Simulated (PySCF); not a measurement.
# C₂H₇BS: core binding energies at several levels of theory

How much do the core binding energies of C₂H₇BS (`BSCC`) depend on the level of theory, and what does each level cost?

Computed with PySCF 2.14.0, with density-fitted response routines of our own, on a single molecule in the gas phase. Atoms count from 0, in the outputs and in this text.

### Step 1. The starting structure

11 atoms, charge 0, multiplicity 1; geometry from: GFN2-xTB. The atoms were then displaced at random by about 0.01 Å, so the start is not that level's minimum.

Bonds of the start (Å): B0–S1 1.76, S1–C2 1.86, C2–C3 1.47, B0–H4 1.14, B0–H5 1.20, C2–H6 1.11, C2–H7 1.09, C3–H8 1.11, C3–H9 1.10, C3–H10 1.10.

### Step 2. Geometry optimisation at PBE0-D3(BJ)/def2-SVP

What the job is given:

```
{"job": {"xc": "PBE0", "basis": "def2-SVP", "d3": "d3bj", "grid": 1, "shake": 0.01, "kind": "geom"}, "charge": 0, "multiplicity": 1}
B      2.357740    -0.507950    -0.031830
S      0.729060    -1.098900     0.269670
C     -0.376430     0.363400    -0.034660
C     -1.744580     0.064460     0.400400
H      3.219310    -1.240070     0.069630
H      2.487510     0.638970    -0.345840
H      0.064650     1.199270     0.538170
H     -0.292750     0.593680    -1.096470
H     -1.812790    -0.175150     1.482280
H     -2.415960     0.924220     0.232440
H     -2.177630    -0.787770    -0.144660
```

Run with:

```console
$ OMP_NUM_THREADS=1 python probes_run.py task.json out
```

The driver reads the jobs from task.json and runs them one after another.

Standard output:

```text
step   0  E = -503.00211380  max force = 0.034588
step   1  E = -503.00575926  max force = 0.007466
step   2  E = -503.00619579  max force = 0.004499
step   3  E = -503.00639512  max force = 0.000852
step   4  E = -503.00644388  max force = 0.000495
step   5  E = -503.00650159  max force = 0.001010
step   6  E = -503.00654737  max force = 0.001131
step   7  E = -503.00655516  max force = 0.000396
optimisation converged
```

Run time: 20 s. Hardware: 1 thread of Arm Neoverse V2, shared host; peak memory 0.39 GiB.

Step by step:

```tsv
step	energy from step 0 (eV)	largest force component (eV/Å)
0	0.0000	1.7786
1	-0.0992	0.3839
2	-0.1111	0.2313
3	-0.1165	0.0438
4	-0.1178	0.0255
5	-0.1194	0.0519
6	-0.1206	0.0582
7	-0.1209	0.0204
```

Close pairs (by a distance rule), those that changed most:

```tsv
bond	before (Å)	after (Å)	change (Å)
B0–H4	1.135	1.205	+0.070
C2–C3	1.466	1.515	+0.048
S1–C2	1.858	1.833	-0.025
B0–H5	1.196	1.207	+0.010
C2–H7	1.090	1.100	+0.010
C3–H8	1.110	1.101	-0.010
C2–H6	1.105	1.099	-0.006
C3–H9	1.104	1.101	-0.003
```

The end geometry stands in the next job.

```tsv
at the end point	value
rotational constants (GHz, main isotopes)	18.458, 3.245, 2.859
dipole moment (D)	1.91
```

### Step 3. Core holes by ΔSCF: SCAN, X2C

What the job is given:

```
{"job": {"kind": "xps"}, "charge": 0, "multiplicity": 1}
B      2.316348    -0.483772    -0.363689
S      0.724362    -1.084648     0.072769
C     -0.353043     0.397162     0.126780
C     -1.761403     0.014874     0.532676
H      3.187352    -1.311535    -0.455567
H      2.506416     0.691897    -0.557701
H      0.089580     1.110502     0.836755
H     -0.336529     0.861320    -0.869975
H     -1.780307    -0.447962     1.530945
H     -2.406026     0.906737     0.561609
H     -2.204282    -0.699284    -0.178111
```

With the program's defaults for keys left out, this is: delta-SCF UKS SCAN, pcX-2 on the ionised atom, pcseg-1 elsewhere, spin-free X2C.

Standard output:

```text
ground state, core basis on atom 0 (B), 126 functions
  cycle   1  E = -504.38158807  |g| = 3.35e-01
  cycle   2  E = -504.37271548  |g| = 3.85e-01
  cycle   3  E = -504.41600933  |g| = 4.90e-02
  cycle   4  E = -504.41653561  |g| = 2.66e-02
  cycle   5  E = -504.41673918  |g| = 5.39e-03
  cycle   6  E = -504.41674701  |g| = 2.57e-03
  cycle   7  E = -504.41674719  |g| = 9.41e-04
  cycle   8  E = -504.41674974  |g| = 3.24e-04
  E(ground) = -504.43690146 Eh
hole in B 1s of atom 0
  cycle   1  E = -496.79718177  |g| = 1.16e+00
  cycle   2  E = -495.01011472  |g| = 1.95e+00
  cycle   3  E = -497.04659837  |g| = 4.96e-01
  cycle   4  E = -497.13340031  |g| = 3.71e-01
  cycle   5  E = -497.21490856  |g| = 1.10e-01
  cycle   6  E = -497.22083181  |g| = 6.29e-02
  cycle   7  E = -497.22357413  |g| = 1.91e-02
  cycle   8  E = -497.22414750  |g| = 1.64e-02
  cycle   9  E = -497.22457422  |g| = 1.22e-02
  cycle  10  E = -497.22485812  |g| = 6.11e-03
  cycle  11  E = -497.22495165  |g| = 2.19e-03
  cycle  12  E = -497.22496206  |g| = 8.74e-04
  cycle  13  E = -497.22496318  |g| = 2.78e-04
  E(ion) = -497.24692350 Eh   <S^2> = 1.0012   hole on atom = 1.000   binding energy = 195.649 eV
ground state, core basis on atom 1 (S), 137 functions
  cycle   1  E = -504.57248274  |g| = 4.04e-01
  cycle   2  E = -504.57248186  |g| = 3.19e-02
  cycle   3  E = -504.57213951  |g| = 4.49e-02
  cycle   4  E = -504.57270885  |g| = 5.61e-03
  cycle   5  E = -504.57271435  |g| = 7.27e-04
  cycle   6  E = -504.57271412  |g| = 2.16e-04
  E(ground) = -504.57743055 Eh
hole in S 1s of atom 1
  cycle   1  E = -412.32904291  |g| = 5.08e+00
  cycle   2  E = -412.56073254  |g| = 2.22e+00
  cycle   3  E = -412.78945327  |g| = 1.16e+00
  cycle   4  E = -413.47804289  |g| = 3.54e-01
  cycle   5  E = -413.54177398  |g| = 1.22e-01
  cycle   6  E = -413.54930888  |g| = 3.55e-02
  cycle   7  E = -413.54979663  |g| = 1.34e-02
  cycle   8  E = -413.54987368  |g| = 6.32e-03
  cycle   9  E = -413.54989351  |g| = 1.45e-03
  cycle  10  E = -413.54989541  |g| = 3.02e-04
  E(ion) = -413.54583964 Eh   <S^2> = 0.7515   hole on atom = 1.000   binding energy = 2477.096 eV
hole in S 2p of atom 1
  cycle   1  E = -497.88224807  |g| = 1.52e+00
  cycle   2  E = -497.73608507  |g| = 1.33e+00
  cycle   3  E = -498.26976205  |g| = 3.19e-01
  cycle   4  E = -498.32139463  |g| = 1.12e-01
  cycle   5  E = -498.32734868  |g| = 4.28e-02
  cycle   6  E = -498.32832424  |g| = 1.11e-02
  cycle   7  E = -498.32837414  |g| = 6.01e-03
  cycle   8  E = -498.32839395  |g| = 1.65e-03
  cycle   9  E = -498.32839694  |g| = 8.98e-04
  cycle  10  E = -498.32839789  |g| = 3.61e-04
  E(ion) = -498.33924090 Eh   <S^2> = 0.7553   hole on atom = 1.001   binding energy = 169.750 eV
  2p3/2 = 169.217 eV   2p1/2 = 170.451 eV
ground state, core basis on atom 2 (C), 126 functions
  cycle   1  E = -504.42521569  |g| = 6.64e-02
  cycle   2  E = -504.42438597  |g| = 6.26e-02
  cycle   3  E = -504.42529686  |g| = 2.98e-02
  cycle   4  E = -504.42558078  |g| = 6.28e-03
  cycle   5  E = -504.42559286  |g| = 9.40e-04
  cycle   6  E = -504.42559275  |g| = 1.90e-04
  E(ground) = -504.44387323 Eh
hole in C 1s of atom 2
  cycle   1  E = -493.13688601  |g| = 1.51e+00
  cycle   2  E = -491.97531009  |g| = 2.08e+00
  cycle   3  E = -493.61309315  |g| = 4.35e-01
  cycle   4  E = -493.67624726  |g| = 2.36e-01
  cycle   5  E = -493.71185700  |g| = 7.32e-02
  cycle   6  E = -493.71467166  |g| = 1.68e-02
  cycle   7  E = -493.71486033  |g| = 6.02e-03
  cycle   8  E = -493.71489447  |g| = 2.19e-03
  cycle   9  E = -493.71490188  |g| = 1.46e-03
  cycle  10  E = -493.71490239  |g| = 4.46e-04
  E(ion) = -493.73389673 Eh   <S^2> = 0.7771   hole on atom = 1.000   binding energy = 291.433 eV
ground state, core basis on atom 3 (C), 126 functions
  cycle   1  E = -504.42427927  |g| = 5.80e-02
  cycle   2  E = -504.42419834  |g| = 2.55e-02
  cycle   3  E = -504.42421042  |g| = 2.42e-02
  cycle   4  E = -504.42435981  |g| = 2.84e-03
  cycle   5  E = -504.42436436  |g| = 2.40e-04
  E(ground) = -504.44261805 Eh
hole in C 1s of atom 3
  cycle   1  E = -493.17116486  |g| = 1.50e+00
  cycle   2  E = -492.54765699  |g| = 1.77e+00
  cycle   3  E = -493.67750706  |g| = 3.34e-01
  cycle   4  E = -493.71144777  |g| = 1.66e-01
  cycle   5  E = -493.72748354  |g| = 5.29e-02
  cycle   6  E = -493.72885408  |g| = 1.16e-02
  cycle   7  E = -493.72892923  |g| = 5.15e-03
  cycle   8  E = -493.72894931  |g| = 2.02e-03
  cycle   9  E = -493.72895098  |g| = 1.24e-03
  cycle  10  E = -493.72895166  |g| = 3.29e-04
  E(ion) = -493.74677359 Eh   <S^2> = 0.7681   hole on atom = 1.000   binding energy = 291.049 eV
```

Wall time 22 s (1 thread of Arm Neoverse V2, shared host); peak memory 0.43 GiB.

The holes in one table. −ε is the ground-state orbital energy:

```tsv
hole	stands for	environment	ΔSCF (eV; 2p as the shell's mean)	−ε (eV)	⟨S²⟩
B1s on B0	B0	boron bonded to S, 2 H	195.65 (doubtful)	180.4	1.001
S1s on S1	S1	sulfur bonded to C, B	2477.10	2415.1	0.751
S2p on S1	S1	sulfur bonded to C, B	169.63	158.2	0.755
C1s on C2	C2	sp3 CH2 bonded to S	291.43	274.8	0.777
C1s on C3	C3	methyl carbon	291.05	273.9	0.768
```

Doubtful: the ion did not converge, its hole moved, or its ⟨S²⟩ is well above 0.75.

With the spin-orbit splitting: S1 2p3/2 169.22, 2p1/2 170.45 eV. The table gives each 2p level as the mean over the whole 2p shell (two parts 2p3/2, one part 2p1/2), which differs a little from the single hole in the log.

### Step 4. X-ray photoelectron lines: B3LYP, X2C

Same as in step 3 but for these lines:

```diff
@@ -1,2 +1,2 @@
-{"job": {"kind": "xps"}, "charge": 0, "multiplicity": 1}
+{"job": {"kind": "xps", "xc": "B3LYP"}, "charge": 0, "multiplicity": 1}
 B      2.316348    -0.483772    -0.363689
```

Method: delta-SCF UKS B3LYP, pcX-2 on the ionised atom, pcseg-1 elsewhere, spin-free X2C.

Standard output:

```text
ground state, core basis on atom 0 (B), 126 functions
  cycle   1  E = -504.47096571  |g| = 2.54e-01
  cycle   2  E = -504.47334257  |g| = 2.54e-01
  cycle   3  E = -504.49125751  |g| = 2.82e-02
  cycle   4  E = -504.49141523  |g| = 1.50e-02
  cycle   5  E = -504.49148239  |g| = 4.06e-03
  cycle   6  E = -504.49148592  |g| = 1.18e-03
  cycle   7  E = -504.49148782  |g| = 1.91e-04
  E(ground) = -504.49153488 Eh
hole in B 1s of atom 0
  cycle   1  E = -496.85640164  |g| = 1.16e+00
  cycle   2  E = -495.60246032  |g| = 1.78e+00
  cycle   3  E = -497.13670432  |g| = 4.65e-01
  cycle   4  E = -497.23249564  |g| = 2.93e-01
  cycle   5  E = -497.28621764  |g| = 4.12e-02
  cycle   6  E = -497.28722485  |g| = 2.43e-02
  cycle   7  E = -497.28769097  |g| = 8.47e-03
  cycle   8  E = -497.28791300  |g| = 5.94e-03
  cycle   9  E = -497.28814916  |g| = 4.18e-03
  cycle  10  E = -497.28830877  |g| = 2.17e-03
  cycle  11  E = -497.28831347  |g| = 1.10e-03
  cycle  12  E = -497.28831462  |g| = 1.22e-04
  E(ion) = -497.28837153 Eh   <S^2> = 0.8637   hole on atom = 1.000   binding energy = 196.008 eV
ground state, core basis on atom 1 (S), 137 functions
  cycle   1  E = -504.63339114  |g| = 2.23e-01
  cycle   2  E = -504.63351014  |g| = 3.76e-02
  cycle   3  E = -504.63353980  |g| = 2.30e-02
  cycle   4  E = -504.63362441  |g| = 5.79e-03
  cycle   5  E = -504.63363537  |g| = 1.37e-03
  cycle   6  E = -504.63363494  |g| = 1.50e-04
  E(ground) = -504.63375886 Eh
hole in S 1s of atom 1
  cycle   1  E = -412.47229171  |g| = 5.14e+00
  cycle   2  E = -412.82449613  |g| = 2.18e+00
  cycle   3  E = -413.29619699  |g| = 8.76e-01
  cycle   4  E = -413.63742556  |g| = 2.75e-01
  cycle   5  E = -413.67791224  |g| = 5.65e-02
  cycle   6  E = -413.67950404  |g| = 1.59e-02
  cycle   7  E = -413.67961837  |g| = 4.25e-03
  cycle   8  E = -413.67962741  |g| = 7.78e-04
  cycle   9  E = -413.67962755  |g| = 3.00e-04
  E(ion) = -413.67976708 Eh   <S^2> = 0.7516   hole on atom = 1.000   binding energy = 2474.984 eV
hole in S 2p of atom 1
  cycle   1  E = -497.97228737  |g| = 1.52e+00
  cycle   2  E = -497.92546598  |g| = 1.24e+00
  cycle   3  E = -498.37924555  |g| = 2.07e-01
  cycle   4  E = -498.40087684  |g| = 8.30e-02
  cycle   5  E = -498.40441845  |g| = 2.01e-02
  cycle   6  E = -498.40463766  |g| = 2.11e-03
  cycle   7  E = -498.40463933  |g| = 1.54e-03
  cycle   8  E = -498.40464069  |g| = 2.53e-04
  E(ion) = -498.40477760 Eh   <S^2> = 0.7530   hole on atom = 1.001   binding energy = 169.499 eV
  2p3/2 = 169.009 eV   2p1/2 = 170.231 eV
ground state, core basis on atom 2 (C), 126 functions
  cycle   1  E = -504.49809530  |g| = 4.34e-02
  cycle   2  E = -504.49800779  |g| = 2.46e-02
  cycle   3  E = -504.49806924  |g| = 1.92e-02
  cycle   4  E = -504.49817831  |g| = 1.09e-03
  cycle   5  E = -504.49817808  |g| = 1.49e-04
  E(ground) = -504.49803155 Eh
hole in C 1s of atom 2
  cycle   1  E = -493.21695781  |g| = 1.52e+00
  cycle   2  E = -492.34553867  |g| = 1.96e+00
  cycle   3  E = -493.73379443  |g| = 3.30e-01
  cycle   4  E = -493.77744680  |g| = 1.22e-01
  cycle   5  E = -493.78604742  |g| = 3.58e-02
  cycle   6  E = -493.78681639  |g| = 7.25e-03
  cycle   7  E = -493.78685508  |g| = 1.90e-03
  cycle   8  E = -493.78685943  |g| = 7.04e-04
  cycle   9  E = -493.78685981  |g| = 2.86e-04
  E(ion) = -493.78664524 Eh   <S^2> = 0.7629   hole on atom = 1.000   binding energy = 291.472 eV
ground state, core basis on atom 3 (C), 126 functions
  cycle   1  E = -504.49752821  |g| = 4.26e-02
  cycle   2  E = -504.49751161  |g| = 1.61e-02
  cycle   3  E = -504.49752999  |g| = 1.32e-02
  cycle   4  E = -504.49757176  |g| = 1.11e-03
  cycle   5  E = -504.49757262  |g| = 2.14e-04
  E(ground) = -504.49733929 Eh
hole in C 1s of atom 3
  cycle   1  E = -493.24832297  |g| = 1.51e+00
  cycle   2  E = -492.79543107  |g| = 1.68e+00
  cycle   3  E = -493.76920127  |g| = 2.59e-01
  cycle   4  E = -493.79481966  |g| = 7.79e-02
  cycle   5  E = -493.79810577  |g| = 2.79e-02
  cycle   6  E = -493.79852621  |g| = 5.29e-03
  cycle   7  E = -493.79854560  |g| = 1.54e-03
  cycle   8  E = -493.79854654  |g| = 5.05e-04
  cycle   9  E = -493.79854701  |g| = 2.45e-04
  E(ion) = -493.79832631 Eh   <S^2> = 0.7597   hole on atom = 1.000   binding energy = 291.135 eV
```

Run time: 22 s. Hardware: 1 thread of Arm Neoverse V2, shared host; peak memory 0.5 GiB.

Binding energies by hole, beside the orbital energy of the ground state; the difference holds orbital relaxation and, for a density functional, its self-interaction error:

```tsv
hole	stands for	environment	ΔSCF (eV; 2p as the shell's mean)	−ε (eV)	⟨S²⟩
B1s on B0	B0	boron bonded to S, 2 H	196.01 (doubtful)	184.0	0.864
S1s on S1	S1	sulfur bonded to C, B	2474.98	2425.2	0.752
S2p on S1	S1	sulfur bonded to C, B	169.42	160.5	0.753
C1s on C2	C2	sp3 CH2 bonded to S	291.47	278.1	0.763
C1s on C3	C3	methyl carbon	291.13	277.2	0.760
```

Doubtful: the ion did not converge, its hole moved, or its ⟨S²⟩ is well above 0.75.

With the spin-orbit splitting: S1 2p3/2 169.01, 2p1/2 170.23 eV. The table gives each 2p level as the mean over the whole 2p shell (two parts 2p3/2, one part 2p1/2), which differs a little from the single hole in the log.

### Step 5. X-ray photoelectron lines: PBE0, X2C

Same as in step 4 but for these lines:

```diff
@@ -1,2 +1,2 @@
-{"job": {"kind": "xps", "xc": "B3LYP"}, "charge": 0, "multiplicity": 1}
+{"job": {"kind": "xps", "xc": "PBE0"}, "charge": 0, "multiplicity": 1}
 B      2.316348    -0.483772    -0.363689
```

With the program's defaults for keys left out, this is: delta-SCF UKS PBE0, pcX-2 on the ionised atom, pcseg-1 elsewhere, spin-free X2C.

Standard output:

```text
ground state, core basis on atom 0 (B), 126 functions
  cycle   1  E = -504.16672043  |g| = 2.18e-01
  cycle   2  E = -504.17163500  |g| = 1.94e-01
  cycle   3  E = -504.18195780  |g| = 2.17e-02
  cycle   4  E = -504.18205613  |g| = 9.80e-03
  cycle   5  E = -504.18208641  |g| = 2.42e-03
  cycle   6  E = -504.18208653  |g| = 9.21e-04
  cycle   7  E = -504.18208660  |g| = 1.28e-04
  E(ground) = -504.18203709 Eh
hole in B 1s of atom 0
  cycle   1  E = -496.57120535  |g| = 1.16e+00
  cycle   2  E = -495.52131239  |g| = 1.66e+00
  cycle   3  E = -496.85413238  |g| = 4.60e-01
  cycle   4  E = -496.96344496  |g| = 2.44e-01
  cycle   5  E = -497.00059045  |g| = 3.54e-02
  cycle   6  E = -497.00167060  |g| = 1.99e-02
  cycle   7  E = -497.00217915  |g| = 1.08e-02
  cycle   8  E = -497.00266974  |g| = 8.79e-03
  cycle   9  E = -497.00345008  |g| = 5.87e-03
  cycle  10  E = -497.00357975  |g| = 4.50e-03
  cycle  11  E = -497.00359929  |g| = 1.64e-03
  cycle  12  E = -497.00360089  |g| = 2.53e-04
  E(ion) = -497.00357290 Eh   <S^2> = 0.9567   hole on atom = 1.000   binding energy = 195.336 eV
ground state, core basis on atom 1 (S), 137 functions
  cycle   1  E = -504.32495057  |g| = 2.77e-01
  cycle   2  E = -504.32502453  |g| = 3.07e-02
  cycle   3  E = -504.32500221  |g| = 2.41e-02
  cycle   4  E = -504.32511178  |g| = 6.02e-03
  cycle   5  E = -504.32512285  |g| = 9.15e-04
  cycle   6  E = -504.32512239  |g| = 1.26e-04
  E(ground) = -504.32523318 Eh
hole in S 1s of atom 1
  cycle   1  E = -412.18641724  |g| = 5.13e+00
  cycle   2  E = -412.65457479  |g| = 2.05e+00
  cycle   3  E = -413.11802199  |g| = 7.49e-01
  cycle   4  E = -413.36466803  |g| = 2.30e-01
  cycle   5  E = -413.39284645  |g| = 4.29e-02
  cycle   6  E = -413.39375864  |g| = 1.19e-02
  cycle   7  E = -413.39382113  |g| = 3.63e-03
  cycle   8  E = -413.39382734  |g| = 5.98e-04
  cycle   9  E = -413.39382733  |g| = 2.32e-04
  E(ion) = -413.39395355 Eh   <S^2> = 0.7517   hole on atom = 1.000   binding energy = 2474.366 eV
hole in S 2p of atom 1
  cycle   1  E = -497.67061286  |g| = 1.51e+00
  cycle   2  E = -497.69293857  |g| = 1.15e+00
  cycle   3  E = -498.08247556  |g| = 1.84e-01
  cycle   4  E = -498.09995862  |g| = 7.09e-02
  cycle   5  E = -498.10254065  |g| = 1.63e-02
  cycle   6  E = -498.10268527  |g| = 2.02e-03
  cycle   7  E = -498.10268704  |g| = 1.42e-03
  cycle   8  E = -498.10268824  |g| = 2.95e-04
  E(ion) = -498.10280636 Eh   <S^2> = 0.7535   hole on atom = 1.001   binding energy = 169.321 eV
  2p3/2 = 168.834 eV   2p1/2 = 170.053 eV
ground state, core basis on atom 2 (C), 126 functions
  cycle   1  E = -504.18958329  |g| = 5.90e-02
  cycle   2  E = -504.18954357  |g| = 2.11e-02
  cycle   3  E = -504.18954237  |g| = 2.11e-02
  cycle   4  E = -504.18966263  |g| = 1.45e-03
  cycle   5  E = -504.18966379  |g| = 2.57e-04
  E(ground) = -504.18945507 Eh
hole in C 1s of atom 2
  cycle   1  E = -492.92749701  |g| = 1.52e+00
  cycle   2  E = -492.23132195  |g| = 1.83e+00
  cycle   3  E = -493.44697362  |g| = 3.18e-01
  cycle   4  E = -493.48955315  |g| = 1.03e-01
  cycle   5  E = -493.49565761  |g| = 2.95e-02
  cycle   6  E = -493.49618313  |g| = 6.43e-03
  cycle   7  E = -493.49621635  |g| = 2.08e-03
  cycle   8  E = -493.49622325  |g| = 7.76e-04
  cycle   9  E = -493.49622519  |g| = 2.79e-04
  E(ion) = -493.49596440 Eh   <S^2> = 0.7674   hole on atom = 1.000   binding energy = 290.985 eV
ground state, core basis on atom 3 (C), 126 functions
  cycle   1  E = -504.18817814  |g| = 5.86e-02
  cycle   2  E = -504.18816029  |g| = 1.68e-02
  cycle   3  E = -504.18816014  |g| = 1.65e-02
  cycle   4  E = -504.18822846  |g| = 1.49e-03
  cycle   5  E = -504.18822857  |g| = 1.38e-04
  E(ground) = -504.18794245 Eh
hole in C 1s of atom 3
  cycle   1  E = -492.96075362  |g| = 1.51e+00
  cycle   2  E = -492.64494468  |g| = 1.55e+00
  cycle   3  E = -493.48376463  |g| = 2.45e-01
  cycle   4  E = -493.50744381  |g| = 6.43e-02
  cycle   5  E = -493.50966905  |g| = 2.31e-02
  cycle   6  E = -493.50996463  |g| = 4.59e-03
  cycle   7  E = -493.50997842  |g| = 1.64e-03
  cycle   8  E = -493.50998314  |g| = 5.45e-04
  cycle   9  E = -493.50998325  |g| = 2.57e-04
  E(ion) = -493.50971395 Eh   <S^2> = 0.7627   hole on atom = 1.000   binding energy = 290.569 eV
```

It took 22 s on 1 thread of Arm Neoverse V2, shared host; peak memory 0.48 GiB.

The holes in one table. −ε is the ground-state orbital energy:

```tsv
hole	stands for	environment	ΔSCF (eV; 2p as the shell's mean)	−ε (eV)	⟨S²⟩
B1s on B0	B0	boron bonded to S, 2 H	195.34 (doubtful)	185.0	0.957
S1s on S1	S1	sulfur bonded to C, B	2474.37	2429.9	0.752
S2p on S1	S1	sulfur bonded to C, B	169.24	161.6	0.754
C1s on C2	C2	sp3 CH2 bonded to S	290.98	279.5	0.767
C1s on C3	C3	methyl carbon	290.57	278.5	0.763
```

Doubtful: the ion did not converge, its hole moved, or its ⟨S²⟩ is well above 0.75.

With the spin-orbit splitting: S1 2p3/2 168.83, 2p1/2 170.05 eV. The table gives each 2p level as the mean over the whole 2p shell (two parts 2p3/2, one part 2p1/2), which differs a little from the single hole in the log.

[end of part 1 of 3]
